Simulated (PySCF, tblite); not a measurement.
# C₆H₅FO: deprotonation, NMR shifts

Aim: compute the deprotonation, NMR shifts of C₆H₅FO (`Oc1cccc(F)c1`).

Computed with tblite 0.8.0 and PySCF 2.14.0 and routines of our own; the level stands in each step. Atoms count from 0.

### 1 The starting structure

13 atoms, charge 0, multiplicity 1; geometry from: start built from the parent or by distance geometry.

### 2 Optimising the geometry with GFN2-xTB

The job: settings as JSON, then the geometry in Å.

```
{"job": {"kind": "relax", "xc": "GFN2-xTB", "basis": "xTB"}, "charge": 0, "multiplicity": 1}
O      2.388200    -0.601100    -0.434200
C      1.026300    -0.278200    -0.247800
C      0.705900     1.039500    -0.302300
C     -0.633100     1.411900    -0.129200
C     -1.543400     0.414000     0.169000
C     -1.254200    -0.928700     0.240000
F     -2.170500    -1.872300     0.504300
C      0.107800    -1.262300     0.052700
H      3.020900    -0.528200     0.374100
H      1.444600     1.779000    -0.514700
H     -0.947900     2.432900    -0.171600
H     -2.582300     0.686800     0.311600
H      0.429100    -2.292300     0.112600
```

Started as:

```
OMP_NUM_THREADS=1 python redox_run.py task.json out
```

The driver reads the jobs from task.json and runs them one after another.

The log of the run:

```text
step      E/eV     max force
  0    -657.48071    2.464
  1    -657.67922    1.401
  2    -657.74980    0.838
  3    -657.80114    0.469
  4    -657.81866    0.275
  5    -657.82500    0.244
  6    -657.82995    0.171
  7    -657.83306    0.132
  8    -657.83489    0.114
  9    -657.83637    0.122
 10    -657.83824    0.140
 11    -657.84043    0.162
 12    -657.84298    0.188
 13    -657.84678    0.229
 14    -657.85344    0.444
 15    -657.86488    0.696
 16    -657.88678    0.853
 17    -657.91495    1.110
 18    -657.77791    3.359
 19    -657.93500    1.486
 20    -657.92586    1.189
 21    -657.99102    0.291
 22    -658.00471    0.433
 23    -658.01884    0.811
 24    -658.03103    0.323
 25    -658.03902    0.219
 26    -658.04571    0.231
 27    -658.05431    0.166
 28    -658.05787    0.182
 29    -658.06026    0.164
 30    -658.06269    0.171
 31    -658.06486    0.139
 32    -658.06791    0.097
 33    -658.07016    0.099
 34    -658.07219    0.081
 35    -658.07330    0.092
 36    -658.07417    0.115
 37    -658.07516    0.113
 38    -658.07623    0.073
 39    -658.07690    0.049
 40    -658.07723    0.069
 41    -658.07754    0.081
 42    -658.07798    0.087
 43    -658.07846    0.068
 44    -658.07884    0.042
 45    -658.07903    0.021
 46    -658.07910    0.019
 47    -658.07914    0.014
 48    -658.07917    0.012
 49    -658.07919    0.014
 50    -658.07921    0.018
 51    -658.07924    0.017
 52    -658.07927    0.010
```

Relaxation path: (not every step is listed)

```tsv
step	energy from step 0 (eV)	largest force (eV/Å)
0	0.0000	2.4645
1	-0.1985	1.4012
2	-0.2691	0.8381
3	-0.3204	0.4688
4	-0.3379	0.2751
5	-0.3443	0.2441
6	-0.3492	0.1708
7	-0.3524	0.1322
8	-0.3542	0.1141
11	-0.3597	0.1620
14	-0.3727	0.4437
17	-0.4342	1.1100
20	-0.4451	1.1888
23	-0.5381	0.8109
26	-0.5650	0.2306
29	-0.5795	0.1638
32	-0.5872	0.0973
35	-0.5926	0.0922
38	-0.5955	0.0728
41	-0.5968	0.0814
44	-0.5981	0.0424
47	-0.5984	0.0137
48	-0.5985	0.0121
49	-0.5985	0.0140
50	-0.5985	0.0176
51	-0.5985	0.0170
52	-0.5986	0.0095
```

Close pairs (by a distance rule), those that changed most:

```tsv
bond	before (Å)	after (Å)	change (Å)
O0–H8	1.029	0.965	-0.064
O0–C1	1.412	1.356	-0.056
C5–C7	1.415	1.380	-0.035
C1–C2	1.357	1.391	+0.034
C2–C3	1.401	1.383	-0.017
C2–H9	1.067	1.081	+0.015
C1–C7	1.379	1.391	+0.012
C3–H10	1.069	1.079	+0.010
```

The end geometry stands in the next job.

### 3 Vibrational analysis with GFN2-xTB

The job: settings as JSON, then the geometry in Å.

```
{"job": {"kind": "ir", "xc": "GFN2-xTB", "basis": "xTB"}, "charge": 0, "multiplicity": 1}
O      2.363262    -0.789608    -0.159146
C      1.078533    -0.364086    -0.075147
C      0.731533     0.979658    -0.171624
C     -0.593312     1.365975    -0.074771
C     -1.591057     0.427043     0.115662
C     -1.225550    -0.904604     0.204856
F     -2.185932    -1.833731     0.388408
C      0.086619    -1.321051     0.115492
H      2.953598    -0.037973    -0.292550
H      1.502952     1.722353    -0.322420
H     -0.848020     2.412025    -0.147768
H     -2.628380     0.708389     0.192756
H      0.346978    -2.363417     0.190797
```

The log of the run:

```text
mode    cm-1     km/mol
  1     214.8      0.01
  2     223.9      0.05
  3     310.6      1.24
  4     421.1      5.93
  5     436.7    163.07
  6     439.8     15.11
  7     484.7      2.94
  8     508.0      1.72
  9     574.6      0.05
 10     647.1      2.38
 11     734.5     10.25
 12     789.7     69.54
 13     866.9      5.72
 14     871.4      2.33
 15     919.0      0.02
 16     973.2    107.03
 17     990.7      3.32
 18    1111.3      0.78
 19    1121.5    181.93
 20    1156.3     53.51
 21    1183.5      5.61
 22    1253.7     31.01
 23    1304.8    144.45
 24    1340.5     24.25
 25    1457.4     16.43
 26    1475.2    144.97
 27    1594.4     55.74
 28    1609.4    154.02
 29    3069.3     27.28
 30    3097.7     23.89
 31    3120.5     12.51
 32    3131.4      3.11
 33    3516.0     24.52
ZPE 244.933  H(298)-E 264.402  G(298)-E 165.025 kJ/mol  S 333.31 J/(mol K)
```

The strongest bands and the atoms that carry them (share of the mass-weighted mode):

```tsv
cm⁻¹	km/mol	atoms
437	163.1	H8 88 %
790	69.5	H9 28 %, H11 24 %, H10 16 %
973	107.0	C7 16 %, H12 14 %, C2 13 %, O0 13 %
1122	181.9	H12 53 %, H8 15 %
1305	144.4	C1 30 %, C5 17 %, O0 12 %, H9 12 %
1475	145.0	C1 20 %, C3 19 %, C5 14 %
1594	55.7	C4 27 %, C1 27 %, C5 13 %, C2 11 %
1609	154.0	C7 24 %, C5 20 %, C3 20 %, C2 19 %
```

### 4 Optimising the geometry at PBE0-D3(BJ)/ma-def2-SVP

Settings changed since step 3:

```diff
@@ -1,2 +1,2 @@
-{"job": {"kind": "ir", "xc": "GFN2-xTB", "basis": "xTB"}, "charge": 0, "multiplicity": 1}
+{"job": {"xc": "PBE0", "basis": "ma-def2-SVP", "d3": "d3bj", "grid": 1, "kind": "geom"}, "charge": 0, "multiplicity": 1}
 O      2.363262    -0.789608    -0.159146
```

The log of the run:

```text
step   0  E = -405.99079830  max force = 0.009620
step   1  E = -405.99181331  max force = 0.001699
step   2  E = -405.99182537  max force = 0.000207
optimisation converged
```

Run time: 26 s. Hardware: 1 thread of AMD EPYC 7B13, shared host.

Relaxation path:

```tsv
step	energy from step 0 (eV)	largest force component (eV/Å)
0	0.0000	0.4947
1	-0.0276	0.0874
2	-0.0279	0.0106
```

Close pairs (by a distance rule), those that changed most:

```tsv
bond	before (Å)	after (Å)	change (Å)
C3–H10	1.079	1.092	+0.013
C7–H12	1.077	1.090	+0.013
C4–H11	1.078	1.090	+0.013
C2–H9	1.081	1.094	+0.012
C5–F6	1.349	1.337	-0.011
C2–C3	1.383	1.394	+0.010
C3–C4	1.383	1.393	+0.010
C1–C2	1.391	1.399	+0.008
```

The next job starts from the end point, and lists it.

```tsv
at the end point	value
point group (found at 0.08 Å tolerance)	Cs
rotational constants (GHz, main isotopes)	3.762, 1.800, 1.217
dipole moment (D)	2.94
```

### 5 Single point (C6H5FO): wB97X-D3(BJ)/ma-def2-TZVP

Geometry: PBE0-D3(BJ)/ma-def2-SVP.

The job: settings as JSON, then the geometry in Å.

```
{"job": {"kind": "sp", "xc": "wB97X", "basis": "ma-def2-TZVP", "d3": "d3bj", "grid": 2}, "charge": 0, "multiplicity": 1}
O      2.368918    -0.781477    -0.097578
C      1.087980    -0.356144    -0.049225
C      0.739207     0.995053    -0.151537
C     -0.602042     1.368121    -0.085692
C     -1.607268     0.417434     0.077589
C     -1.227131    -0.917436     0.169874
F     -2.174215    -1.849493     0.321100
C      0.096045    -1.327633     0.111077
H      2.961881    -0.031645    -0.209547
H      1.517090     1.752762    -0.281737
H     -0.868014     2.424854    -0.163691
H     -2.661484     0.690667     0.133473
H      0.359339    -2.382868     0.188887
```

The log of the run:

```text
coarse grid: 11792 points
cycle   1  E = -406.9089391141  dE =  1.856e+00  |g| = 7.249e-01  |ddm| = 3.533e+00
cycle   2  E = -406.9260360476  dE = -1.710e-02  |g| = 7.415e-01  |ddm| = 1.931e+00
cycle   3  E = -407.0086386179  dE = -8.260e-02  |g| = 7.328e-02  |ddm| = 8.279e-01
cycle   4  E = -407.0096116314  dE = -9.730e-04  |g| = 2.905e-02  |ddm| = 1.276e-01
cycle   5  E = -407.0097973650  dE = -1.857e-04  |g| = 7.999e-03  |ddm| = 5.249e-02
cycle   6  E = -407.0098109675  dE = -1.360e-05  |g| = 1.816e-03  |ddm| = 1.439e-02
cycle   7  E = -407.0098118290  dE = -8.615e-07  |g| = 7.601e-04  |ddm| = 5.427e-03
final grid: 116920 points
cycle   8  E = -406.9953667113  dE = -6.420e-05  |g| = 5.813e-03  |ddm| = 1.153e-01
cycle   9  E = -406.9953671425  dE = -4.312e-07  |g| = 5.638e-03  |ddm| = 1.106e-02
cycle  10  E = -406.9953714770  dE = -4.334e-06  |g| = 4.706e-04  |ddm| = 4.026e-03
cycle  11  E = -406.9953715148  dE = -3.782e-08  |g| = 1.838e-04  |ddm| = 9.270e-04
cycle  12  E = -406.9953715233  dE = -8.501e-09  |g| = 3.338e-05  |ddm| = 2.968e-04
converged SCF energy = -406.9953715233
```

Run time: 20 s. Hardware: 1 thread of AMD EPYC 7B13, shared host; peak memory 1.2 GiB.

### 6 Relaxing the molecule with GFN2-xTB

This step treats C6H4FO−, `[O-]c1cccc(F)c1`.

The job: settings as JSON, then the geometry in Å.

```
{"job": {"kind": "relax", "xc": "GFN2-xTB", "basis": "xTB"}, "charge": -1, "multiplicity": 1}
O      2.385200    -0.787600    -0.102900
C      1.077300    -0.347500    -0.072200
C      0.756700     0.987400    -0.148300
C     -0.604500     1.382700    -0.106300
C     -1.610500     0.413600     0.088900
C     -1.238100    -0.919200     0.161100
F     -2.173800    -1.843700     0.310100
C      0.107500    -1.318600     0.116100
H      1.526100     1.745900    -0.283000
H     -0.877400     2.422200    -0.158400
H     -2.668400     0.686700     0.126600
H      0.350900    -2.389600     0.188800
```

The log of the run:

```text
step      E/eV     max force
  0    -649.48722    6.784
  1    -649.98173    2.741
  2    -650.06514    0.631
  3    -650.07672    0.299
  4    -650.08531    0.323
  5    -650.08948    0.233
  6    -650.09114    0.093
  7    -650.09211    0.089
  8    -650.09287    0.073
  9    -650.09317    0.044
 10    -650.09326    0.020
 11    -650.09331    0.020
 12    -650.09335    0.023
 13    -650.09337    0.013
 14    -650.09339    0.011
 15    -650.09340    0.011
 16    -650.09340    0.007
```

The steps of the relaxation:

```tsv
step	energy from step 0 (eV)	largest force (eV/Å)
0	0.0000	6.7837
1	-0.4945	2.7411
2	-0.5779	0.6314
3	-0.5895	0.2990
4	-0.5981	0.3229
5	-0.6023	0.2329
6	-0.6039	0.0932
7	-0.6049	0.0892
8	-0.6056	0.0730
9	-0.6060	0.0443
10	-0.6060	0.0203
11	-0.6061	0.0200
12	-0.6061	0.0234
13	-0.6062	0.0134
14	-0.6062	0.0114
15	-0.6062	0.0108
16	-0.6062	0.0066
```

Close pairs (by a distance rule), those that changed most:

```tsv
bond	before (Å)	after (Å)	change (Å)
O0–C1	1.380	1.256	-0.124
C5–F6	1.324	1.389	+0.065
C1–C2	1.375	1.434	+0.060
C1–C7	1.385	1.436	+0.050
C2–C3	1.418	1.370	-0.048
C5–C7	1.404	1.365	-0.039
C7–H11	1.101	1.082	-0.019
C3–C4	1.410	1.392	-0.019
```

The final coordinates are the input of the step that follows.

### 7 Vibrational analysis with GFN2-xTB

The job: settings as JSON, then the geometry in Å.

```
{"job": {"kind": "ir", "xc": "GFN2-xTB", "basis": "xTB"}, "charge": -1, "multiplicity": 1}
O      2.362578    -0.724379    -0.113571
C      1.155882    -0.380128    -0.057234
C      0.727615     0.985621    -0.152346
C     -0.590079     1.356745    -0.088054
C     -1.605027     0.417954     0.072405
C     -1.212500    -0.906481     0.163231
F     -2.209322    -1.860450     0.320314
C      0.086427    -1.323617     0.107436
H      1.496254     1.739413    -0.279744
H     -0.858123     2.407615    -0.163394
H     -2.647610     0.695830     0.124444
H      0.324728    -2.375654     0.187000
```

The log of the run:

```text
mode    cm-1     km/mol
  1     190.5      7.22
  2     215.8      1.90
  3     322.3      8.13
  4     408.3      0.34
  5     457.3     11.32
  6     489.7      0.08
  7     504.7      2.17
  8     571.1      4.37
  9     651.7      7.86
 10     727.6     23.71
 11     738.5     30.16
 12     789.6     31.19
 13     837.0      1.06
 14     904.0      0.01
 15     945.5     11.18
 16     965.5     91.61
 17    1104.0      1.86
 18    1122.0    101.83
 19    1172.8      4.20
 20    1225.4      0.65
 21    1276.5      5.56
 22    1386.8     54.61
 23    1477.1     30.13
 24    1520.4    111.64
 25    1571.6    177.58
 26    1636.1    646.76
 27    2978.2    127.21
 28    3030.4    158.44
 29    3061.6    139.32
 30    3067.6     38.47
ZPE 211.438  H(298)-E 230.373  G(298)-E 131.729 kJ/mol  S 330.85 J/(mol K)
```

The strongest bands and the atoms that carry them (share of the mass-weighted mode):

```tsv
cm⁻¹	km/mol	atoms
966	91.6	C4 31 %, C7 23 %, C5 18 %
1122	101.8	H11 41 %, C5 28 %
1520	111.6	C4 44 %, C3 19 %, C5 15 %
1572	177.6	C1 38 %, O0 21 %, C5 17 %, C3 11 %
1636	646.8	C1 25 %, C2 17 %, C5 17 %, C7 16 %
2978	127.2	H9 89 %
3030	158.4	H8 88 %
3062	139.3	H11 64 %, H10 29 %
```

### 8 Relaxing the molecule at PBE0-D3(BJ)/ma-def2-SVP

This step treats C₆H₄FO−, `[O-]c1cccc(F)c1`.

Settings changed since step 7:

```diff
@@ -1,2 +1,2 @@
-{"job": {"kind": "ir", "xc": "GFN2-xTB", "basis": "xTB"}, "charge": -1, "multiplicity": 1}
+{"job": {"xc": "PBE0", "basis": "ma-def2-SVP", "d3": "d3bj", "grid": 1, "kind": "geom"}, "charge": -1, "multiplicity": 1}
 O      2.362578    -0.724379    -0.113571
```

The log of the run:

```text
step   0  E = -405.43455468  max force = 0.015770
step   1  E = -405.43611604  max force = 0.002312
step   2  E = -405.43613426  max force = 0.000540
step   3  E = -405.43613626  max force = 0.000299
optimisation converged
```

Wall time 33 s (1 thread of AMD EPYC 7B13, shared host).

Relaxation path:

```tsv
step	energy from step 0 (eV)	largest force component (eV/Å)
0	0.0000	0.8109
1	-0.0425	0.1189
2	-0.0430	0.0278
3	-0.0430	0.0154
```

Distances of close pairs at the start and the end, largest changes first:

```tsv
bond	before (Å)	after (Å)	change (Å)
C5–F6	1.389	1.368	-0.021
C2–C3	1.370	1.385	+0.015
C1–C2	1.434	1.449	+0.015
C3–C4	1.392	1.406	+0.014
C5–C7	1.365	1.378	+0.013
C1–C7	1.436	1.448	+0.013
C7–H11	1.082	1.092	+0.011
C4–H10	1.080	1.091	+0.011
```

The final coordinates are the input of the step that follows.

```tsv
at the end point	value
point group (found at 0.08 Å tolerance)	Cs
rotational constants (GHz, main isotopes)	3.799, 1.821, 1.231
```

### 9 Single point (C₆H₄FO−, [O-]c1cccc(F)c1): wB97X-D3(BJ)/ma-def2-TZVP

Geometry: PBE0-D3(BJ)/ma-def2-SVP.

The job: settings as JSON, then the geometry in Å.

```
{"job": {"kind": "sp", "xc": "wB97X", "basis": "ma-def2-TZVP", "d3": "d3bj", "grid": 2}, "charge": -1, "multiplicity": 1}
O      2.376458    -0.741089    -0.083466
C      1.169901    -0.388393    -0.042910
C      0.740991     0.992306    -0.143728
C     -0.592904     1.362816    -0.093146
C     -1.628578     0.423960     0.058478
C     -1.229387    -0.908967     0.154286
F     -2.208088    -1.852671     0.303326
C      0.081570    -1.331772     0.110015
H      1.524743     1.746711    -0.262816
H     -0.854113     2.424739    -0.174165
H     -2.682752     0.701030     0.100545
H      0.318067    -2.395072     0.191885
```

The log of the run:

```text
coarse grid: 11168 points
cycle   1  E = -406.2393318212  dE =  1.682e+00  |g| = 9.924e-01  |ddm| = 3.414e+00
cycle   2  E = -406.0669304104  dE =  1.724e-01  |g| = 1.437e+00  |ddm| = 4.873e+01
cycle   3  E = -406.4419122270  dE = -3.750e-01  |g| = 1.343e-01  |ddm| = 4.681e+01
cycle   4  E = -406.4454160373  dE = -3.504e-03  |g| = 6.328e-02  |ddm| = 7.419e-01
cycle   5  E = -406.4462482550  dE = -8.322e-04  |g| = 1.480e-02  |ddm| = 5.936e-01
cycle   6  E = -406.4463151558  dE = -6.690e-05  |g| = 6.342e-03  |ddm| = 1.738e-01
cycle   7  E = -406.4463344557  dE = -1.930e-05  |g| = 2.090e-03  |ddm| = 9.588e-02
cycle   8  E = -406.4463387498  dE = -4.294e-06  |g| = 8.528e-04  |ddm| = 4.208e-02
final grid: 111552 points
cycle   9  E = -406.4337631994  dE = -5.860e-05  |g| = 6.002e-03  |ddm| = 1.053e-01
cycle  10  E = -406.4337614947  dE =  1.705e-06  |g| = 6.890e-03  |ddm| = 1.620e-02
cycle  11  E = -406.4337689419  dE = -7.447e-06  |g| = 7.005e-04  |ddm| = 1.108e-02
cycle  12  E = -406.4337690385  dE = -9.659e-08  |g| = 3.881e-04  |ddm| = 1.683e-03
cycle  13  E = -406.4337690699  dE = -3.141e-08  |g| = 8.561e-05  |ddm| = 1.417e-03
cycle  14  E = -406.4337690747  dE = -4.777e-09  |g| = 4.667e-05  |ddm| = 6.816e-04
converged SCF energy = -406.4337690747
```

Wall time 21 s (1 thread of AMD EPYC 7B13, shared host); peak memory 1.2 GiB.

### 10 Single point (C6H5FO): wB97X-D3(BJ)/ma-def2-TZVP in chloroform

Geometry: PBE0-D3(BJ)/ma-def2-SVP.

The job: settings as JSON, then the geometry in Å.

```
{"job": {"kind": "sp", "xc": "wB97X", "basis": "ma-def2-TZVP", "d3": "d3bj", "grid": 2, "solvent": "chloroform"}, "charge": 0, "multiplicity": 1}
O      2.368918    -0.781477    -0.097578
C      1.087980    -0.356144    -0.049225
C      0.739207     0.995053    -0.151537
C     -0.602042     1.368121    -0.085692
C     -1.607268     0.417434     0.077589
C     -1.227131    -0.917436     0.169874
F     -2.174215    -1.849493     0.321100
C      0.096045    -1.327633     0.111077
H      2.961881    -0.031645    -0.209547
H      1.517090     1.752762    -0.281737
H     -0.868014     2.424854    -0.163691
H     -2.661484     0.690667     0.133473
H      0.359339    -2.382868     0.188887
```

The log of the run:

```text
final grid: 116920 points
cycle   1  E = -407.0027319524  dE = -6.161e-04  |g| = 1.550e-02  |ddm| = 5.360e-01
cycle   2  E = -407.0027856222  dE = -5.367e-05  |g| = 1.030e-02  |ddm| = 1.199e-01
cycle   3  E = -407.0028081885  dE = -2.257e-05  |g| = 2.528e-03  |ddm| = 2.319e-02
cycle   4  E = -407.0028103739  dE = -2.185e-06  |g| = 1.111e-03  |ddm| = 1.828e-02
cycle   5  E = -407.0028107968  dE = -4.230e-07  |g| = 2.775e-04  |ddm| = 6.669e-03
cycle   6  E = -407.0028108234  dE = -2.660e-08  |g| = 1.053e-04  |ddm| = 6.868e-04
cycle   7  E = -407.0028108293  dE = -5.838e-09  |g| = 3.943e-05  |ddm| = 3.831e-04
converged SCF energy = -407.0028108293
```

Run time: 19 s. Hardware: 1 thread of AMD EPYC 7B13, shared host; peak memory 1.7 GiB.

### 11 Single point (C6H4FO−, [O-]c1cccc(F)c1): wB97X-D3(BJ)/ma-def2-TZVP in chloroform

Geometry: PBE0-D3(BJ)/ma-def2-SVP.

The job: settings as JSON, then the geometry in Å.

```
{"job": {"kind": "sp", "xc": "wB97X", "basis": "ma-def2-TZVP", "d3": "d3bj", "grid": 2, "solvent": "chloroform"}, "charge": -1, "multiplicity": 1}
O      2.376458    -0.741089    -0.083466
C      1.169901    -0.388393    -0.042910
C      0.740991     0.992306    -0.143728
C     -0.592904     1.362816    -0.093146
C     -1.628578     0.423960     0.058478
C     -1.229387    -0.908967     0.154286
F     -2.208088    -1.852671     0.303326
C      0.081570    -1.331772     0.110015
H      1.524743     1.746711    -0.262816
H     -0.854113     2.424739    -0.174165
H     -2.682752     0.701030     0.100545
H      0.318067    -2.395072     0.191885
```

The log of the run:

```text
final grid: 111552 points
cycle   1  E = -406.5037183466  dE = -1.683e-03  |g| = 3.503e-02  |ddm| = 1.156e+00
cycle   2  E = -406.5038619486  dE = -1.436e-04  |g| = 3.462e-02  |ddm| = 3.253e-01
cycle   3  E = -406.5040955261  dE = -2.336e-04  |g| = 6.179e-03  |ddm| = 5.985e-02
cycle   4  E = -406.5041142787  dE = -1.875e-05  |g| = 3.339e-03  |ddm| = 6.501e-02
cycle   5  E = -406.5041206510  dE = -6.372e-06  |g| = 1.084e-03  |ddm| = 3.149e-02
cycle   6  E = -406.5041214023  dE = -7.514e-07  |g| = 4.682e-04  |ddm| = 5.748e-03
cycle   7  E = -406.5041216140  dE = -2.117e-07  |g| = 1.359e-04  |ddm| = 6.944e-03
cycle   8  E = -406.5041216307  dE = -1.670e-08  |g| = 6.685e-05  |ddm| = 2.117e-03
cycle   9  E = -406.5041216325  dE = -1.742e-09  |g| = 2.110e-05  |ddm| = 2.546e-04
converged SCF energy = -406.5041216325
```

Run time: 20 s. Hardware: 1 thread of AMD EPYC 7B13, shared host; peak memory 1.6 GiB.

### 12 Optimising the geometry with GFN2-xTB

This step treats C₆H₄FO−, `Oc1[c-]ccc(F)c1`.

The job: settings as JSON, then the geometry in Å.

```
{"job": {"kind": "relax", "xc": "GFN2-xTB", "basis": "xTB"}, "charge": -1, "multiplicity": 1}
O      2.385200    -0.787600    -0.102900
C      1.077300    -0.347500    -0.072200
C      0.756700     0.987400    -0.148300
C     -0.604500     1.382700    -0.106300
C     -1.610500     0.413600     0.088900
C     -1.238100    -0.919200     0.161100
F     -2.173800    -1.843700     0.310100
C      0.107500    -1.318600     0.116100
H      2.970900    -0.038500    -0.210800
H     -0.877400     2.422200    -0.158400
H     -2.668400     0.686700     0.126600
H      0.350900    -2.389600     0.188800
```

The log of the run:

```text
step      E/eV     max force
  0    -647.38992    2.843
  1    -647.60237    0.961
  2    -647.63355    0.549
  3    -647.66071    0.455
  4    -647.67237    0.259
  5    -647.67841    0.197
  6    -647.68247    0.162
  7    -647.68485    0.140
  8    -647.68647    0.144
  9    -647.68791    0.169
 10    -647.68945    0.135
 11    -647.69071    0.095
 12    -647.69142    0.061
 13    -647.69174    0.053
 14    -647.69196    0.047
 15    -647.69220    0.047
 16    -647.69243    0.041
 17    -647.69259    0.031
 18    -647.69269    0.022
 19    -647.69274    0.016
 20    -647.69276    0.010
```

The steps of the relaxation:

```tsv
step	energy from step 0 (eV)	largest force (eV/Å)
0	0.0000	2.8428
1	-0.2124	0.9606
2	-0.2436	0.5493
3	-0.2708	0.4551
4	-0.2825	0.2592
5	-0.2885	0.1969
6	-0.2926	0.1625
7	-0.2949	0.1402
8	-0.2966	0.1436
9	-0.2980	0.1694
10	-0.2995	0.1354
11	-0.3008	0.0953
12	-0.3015	0.0605
13	-0.3018	0.0534
14	-0.3020	0.0473
15	-0.3023	0.0473
16	-0.3025	0.0414
17	-0.3027	0.0307
18	-0.3028	0.0224
19	-0.3028	0.0160
20	-0.3028	0.0105
```

Distances of close pairs at the start and the end, largest changes first:

```tsv
bond	before (Å)	after (Å)	change (Å)
C5–F6	1.324	1.396	+0.072
C1–C2	1.375	1.411	+0.036
O0–C1	1.380	1.410	+0.030
C5–C7	1.404	1.382	-0.023
C3–H9	1.076	1.094	+0.018
C7–H11	1.101	1.084	-0.017
C3–C4	1.410	1.395	-0.016
C2–C3	1.418	1.405	-0.013
```

The next job starts from the end point, and lists it.

[end of part 1 of 4]
